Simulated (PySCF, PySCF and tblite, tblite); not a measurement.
# CH8AsNSi: a path driven as pyramidal inversion, and NMR exchange

How fast is pyramidal inversion in CH8AsNSi (`N[SiH2]C[AsH2]`), and when do the exchanging lines merge?

Programs: PySCF 2.14.0 with density-fitted response routines of our own, and tblite 0.8.0. All values are computed, except where a source is named. Atoms count from 0 throughout.

### Step 1. The starting structure

12 atoms, charge 0, multiplicity 1; geometry from: force field or distance geometry start.

Bonds of the start (Å): As3–H10 1.57, As3–H11 1.56, C2–As3 1.96, C2–H8 1.11, C2–H9 1.11, N0–H4 1.03, N0–H5 1.05, N0–Si1 1.80, Si1–C2 1.85, Si1–H6 1.47, Si1–H7 1.47.

### Step 2. GFN2-xTB relaxation, start minimum

Job settings and geometry (Å):

```
{"job": {"xc": "GFN2-xTB", "basis": "xTB", "kind": "relax"}, "charge": 0, "multiplicity": 1}
N      1.800000     0.115800     1.014400
Si     0.920900    -0.092600    -0.545200
C     -0.834700     0.466400    -0.348300
As    -1.753500    -0.618600     1.000200
H      2.782500    -0.161500     0.854100
H      1.791100     1.142600     1.214900
H      0.948900    -1.513800    -0.920900
H      1.592300     0.705200    -1.575100
H     -0.853800     1.530900    -0.037400
H     -1.371000     0.363800    -1.320100
H     -1.859400    -1.854600     0.042200
H     -3.162100    -0.084300     0.595200
```

Launch:

```sh
> OMP_NUM_THREADS=1 python ens_run.py task.json out
```

The driver reads the study from task.json and runs its stages one after another.

Output:

```text
step      E/eV     max force
  0    -359.79799    1.703
  1    -359.91370    1.025
  2    -359.96128    0.589
  3    -359.98006    0.643
  4    -360.01361    0.488
  5    -360.02678    0.440
  6    -360.04414    0.345
  7    -360.05182    0.315
  8    -360.05887    0.257
  9    -360.06438    0.262
 10    -360.06991    0.227
 11    -360.07391    0.201
 12    -360.07652    0.112
 13    -360.07846    0.130
 14    -360.08020    0.109
 15    -360.08160    0.106
 16    -360.08259    0.085
 17    -360.08338    0.076
 18    -360.08416    0.071
 19    -360.08485    0.077
 20    -360.08541    0.093
 21    -360.08592    0.096
 22    -360.08640    0.079
 23    -360.08682    0.063
 24    -360.08714    0.053
 25    -360.08745    0.059
 26    -360.08788    0.074
 27    -360.08852    0.085
 28    -360.08920    0.072
 29    -360.08965    0.046
 30    -360.08996    0.043
 31    -360.09029    0.049
 32    -360.09070    0.055
 33    -360.09114    0.052
 34    -360.09153    0.053
 35    -360.09188    0.058
 36    -360.09229    0.055
 37    -360.09282    0.060
 38    -360.09337    0.065
 39    -360.09377    0.053
 40    -360.09402    0.054
 41    -360.09424    0.050
 42    -360.09452    0.054
 43    -360.09485    0.062
 44    -360.09516    0.045
 45    -360.09539    0.045
 46    -360.09562    0.044
 47    -360.09595    0.066
 48    -360.09645    0.087
 49    -360.09693    0.074
 50    -360.09726    0.044
 51    -360.09755    0.051
 52    -360.09793    0.061
 53    -360.09851    0.077
 54    -360.09916    0.079
 55    -360.09964    0.054
 56    -360.09989    0.067
 57    -360.10014    0.050
 58    -360.10055    0.064
 59    -360.10124    0.079
 60    -360.10172    0.053
 61    -360.10199    0.053
 62    -360.10224    0.057
 63    -360.10264    0.059
 64    -360.10324    0.089
 65    -360.10399    0.105
 66    -360.10472    0.081
 67    -360.10530    0.064
 68    -360.10579    0.063
 69    -360.10627    0.072
 70    -360.10684    0.092
 71    -360.10742    0.086
 72    -360.10806    0.064
 73    -360.10848    0.052
 74    -360.10881    0.065
 75    -360.10907    0.046
 76    -360.10937    0.029
 77    -360.10954    0.023
 78    -360.10961    0.021
 79    -360.10967    0.021
 80    -360.10977    0.025
 81    -360.10994    0.031
 82    -360.11014    0.027
 83    -360.11033    0.032
 84    -360.11046    0.032
 85    -360.11058    0.033
 86    -360.11074    0.032
 87    -360.11098    0.033
 88    -360.11125    0.039
 89    -360.11152    0.037
 90    -360.11176    0.039
 91    -360.11194    0.036
 92    -360.11206    0.026
 93    -360.11213    0.019
 94    -360.11217    0.017
 95    -360.11220    0.013
 96    -360.11222    0.013
 97    -360.11223    0.011
 98    -360.11225    0.011
 99    -360.11226    0.008
100    -360.11227    0.008
101    -360.11227    0.008
102    -360.11228    0.008
103    -360.11229    0.007
104    -360.11229    0.007
105    -360.11230    0.006
106    -360.11231    0.007
107    -360.11232    0.012
108    -360.11233    0.015
109    -360.11235    0.011
110    -360.11236    0.008
111    -360.11236    0.009
112    -360.11237    0.009
113    -360.11239    0.016
114    -360.11241    0.021
115    -360.11244    0.024
116    -360.11247    0.020
117    -360.11248    0.012
118    -360.11249    0.007
119    -360.11249    0.007
120    -360.11250    0.006
121    -360.11250    0.005
122    -360.11251    0.004
123    -360.11251    0.002
```

The energy fell by 0.315 eV, and the atoms moved 0.38 Å (root mean square).

### Step 3. Relaxed scan, inversion

Job settings and geometry (Å):

```
{"job": {"xc": "GFN2-xTB", "basis": "xTB", "coordinate": [["t", [11, 2, 10, 3], 0.3333333333333333], ["t", [2, 10, 11, 3], 0.3333333333333333], ["t", [10, 11, 2, 3], 0.3333333333333333]], "kind": "drive"}, "charge": 0, "multiplicity": 1}
N      1.610100    -0.067972     0.889683
Si     0.990210    -0.001671    -0.719685
C     -0.827234     0.502311    -0.502157
As    -1.596071    -0.290390     1.138687
H      2.567504    -0.350389     1.026525
H      1.390442     0.693417     1.514388
H      1.133897    -1.362590    -1.245417
H      1.655034     0.955042    -1.627066
H     -0.908714     1.589166    -0.422779
H     -1.403606     0.201671    -1.376769
H     -1.575756    -1.697828     0.620747
H     -3.034607    -0.171451     0.677816
```

Output:

```text
point  coordinate     E/eV
  0    -44.800     -359.93495
  1    -34.500     -359.40547
  2    -22.600     -358.61228
  3     -6.000     -357.51683
  4     22.600     -358.56317
  5     34.500     -359.36822
  6     44.700     -359.89455
  7     53.000     -360.08987
```

Hardware: 1 thread of Arm Neoverse V1, shared host.

The highest point is number 3, 55.8 kcal/mol above the first.

### Step 4. Nudged elastic band, leg 1

Changed since step 3:

```diff
@@ -1,2 +1,2 @@
-{"job": {"xc": "GFN2-xTB", "basis": "xTB", "coordinate": [["t", [11, 2, 10, 3], 0.3333333333333333], ["t", [2, 10, 11, 3], 0.3333333333333333], ["t", [10, 11, 2, 3], 0.3333333333333333]], "kind": "drive"}, "charge": 0, "multiplicity": 1}
+{"job": {"xc": "GFN2-xTB", "basis": "xTB", "kind": "neb"}, "charge": 0, "multiplicity": 1}
 N      1.610100    -0.067972     0.889683
```

Output:

```text
image   E - E0 / eV
  0       0.0000
  1       4.1417
  2       2.9782
  3       0.1899
  4       0.0819
  5       0.0356
  6       0.0144
```

Hardware: 1 thread of Arm Neoverse V1, shared host.

The run did not converge, so its numbers are no properties of the molecule.

### Step 5. Saddle search, leg 1

Job settings and geometry (Å):

```
{"job": {"xc": "GFN2-xTB", "basis": "xTB", "kind": "saddle"}, "charge": 0, "multiplicity": 1}
N      1.530387    -0.178940     0.854706
Si     1.019639     0.010273    -0.775180
C     -0.803028     0.555854    -0.681184
As    -1.751365    -0.436125     0.707593
H      2.502907    -0.340067     1.057582
H      1.113063     0.409447     1.560829
H      1.146955    -1.302053    -1.416727
H      1.743266     1.019606    -1.568832
H     -0.889705     1.609189    -0.409843
H     -1.246863     0.436076    -1.677289
H     -1.214717    -1.621580     1.339010
H     -3.150538    -0.161681     1.009336
```

Output:

```text
step      E/eV     max force
  0    -357.51683   3.3066
  1    -357.35510   0.2610
  2    -357.35702   0.1341
  3    -357.35420   0.3315
  4    -357.35814   0.0988
  5    -357.35939   0.0993
  6    -357.36097   0.0419
  7    -357.36250   0.0830
  8    -357.36174   0.0213
  9    -357.36269   0.0300
 10    -357.36360   0.0344
 11    -357.36451   0.0243
 12    -357.36556   0.0497
 13    -357.36500   0.0139
 14    -357.36561   0.0180
 15    -357.36618   0.0212
 16    -357.36672   0.0152
 17    -357.36734   0.0307
 18    -357.36784   0.0384
 19    -357.36822   0.0401
 20    -357.36849   0.0340
 21    -357.36863   0.0071
 22    -357.36864   0.0030
lowest wavenumbers (cm-1): -1701.6 88.7 97.3 124.9 206.2 235.4
```

Point group C1; 1 imaginary mode, 1702i cm⁻¹, carried by H10, H11. Steps downhill from it reached both ends.

### Step 6. DFT refinement, start: PBE0-D3(BJ)/def2-SVP

Job settings and geometry (Å):

```
{"job": {"xc": "PBE0", "basis": "def2-SVP", "kind": "refine"}, "charge": 0, "multiplicity": 1}
N      1.610100    -0.067972     0.889683
Si     0.990210    -0.001671    -0.719685
C     -0.827234     0.502311    -0.502157
As    -1.596071    -0.290390     1.138687
H      2.567504    -0.350389     1.026525
H      1.390442     0.693417     1.514388
H      1.133897    -1.362590    -1.245417
H      1.655034     0.955042    -1.627066
H     -0.908714     1.589166    -0.422779
H     -1.403606     0.201671    -1.376769
H     -1.575756    -1.697828     0.620747
H     -3.034607    -0.171451     0.677816
```

Output:

```text
step      E/eV     max force
  0    -71351.31244   0.9980
  1    -71351.37227   0.4331
  2    -71351.37981   0.5866
  3    -71351.38091   0.2663
  4    -71351.38544   0.1251
  5    -71351.38425   0.2639
  6    -71351.38732   0.1137
  7    -71351.38800   0.1126
  8    -71351.38865   0.0993
  9    -71351.38956   0.0720
 10    -71351.38998   0.0380
 11    -71351.39010   0.0571
 12    -71351.39010   0.0474
 13    -71351.39018   0.0229
 14    -71351.39019   0.0293
 15    -71351.39020   0.0036
```

Run time: 2 min. Hardware: 1 thread of Arm Neoverse V1, shared host; peak memory 0.6 GiB.

Gain 0.078 eV; displacement 0.17 Å root mean square.

DFT refinement, saddle of leg 1: PBE0-D3(BJ)/def2-SVP:

Job settings and geometry (Å):

```
{"job": {"xc": "PBE0", "basis": "def2-SVP", "kind": "refine"}, "charge": 0, "multiplicity": 1}
N      1.502076    -0.214678     0.845183
Si     0.973714     0.005709    -0.782996
C     -0.806371     0.657292    -0.614348
As    -1.751813    -0.480343     0.644482
H      2.424994    -0.587709     0.999371
H      1.324712     0.528278     1.504620
H      1.001707    -1.320449    -1.397953
H      1.757059     0.974235    -1.576535
H     -0.833511     1.711047    -0.316227
H     -1.311201     0.576647    -1.578303
H     -1.104184    -1.175095     1.714719
H     -3.177181    -0.674935     0.557986
```

Output:

```text
step      E/eV     max force
  0    -71349.51385   1.0414
  1    -71349.60288   0.4398
  2    -71349.61744   0.4756
  3    -71349.61459   0.4458
  4    -71349.61686   0.5555
  5    -71349.61502   0.3748
  6    -71349.62024   0.3155
  7    -71349.62059   0.1953
  8    -71349.62228   0.2292
  9    -71349.62238   0.2412
 10    -71349.62075   0.2489
 11    -71349.62254   0.1894
 12    -71349.62290   0.1893
 13    -71349.62314   0.1112
 14    -71349.62289   0.1208
 15    -71349.62236   0.1292
 16    -71349.62334   0.0638
 17    -71349.62317   0.1036
 18    -71349.62203   0.1566
 19    -71349.62336   0.0524
 20    -71349.62306   0.0962
 21    -71349.62311   0.0679
 22    -71349.62335   0.0315
 23    -71349.62345   0.0300
 24    -71349.62174   0.0992
```

It took 3.1 min on 1 thread of Arm Neoverse V1, shared host; peak memory 0.58 GiB.

Why it failed: The run ended before it met its thresholds. Numbers from the part that failed are no properties of the molecule.

[end of part 1 of 2]
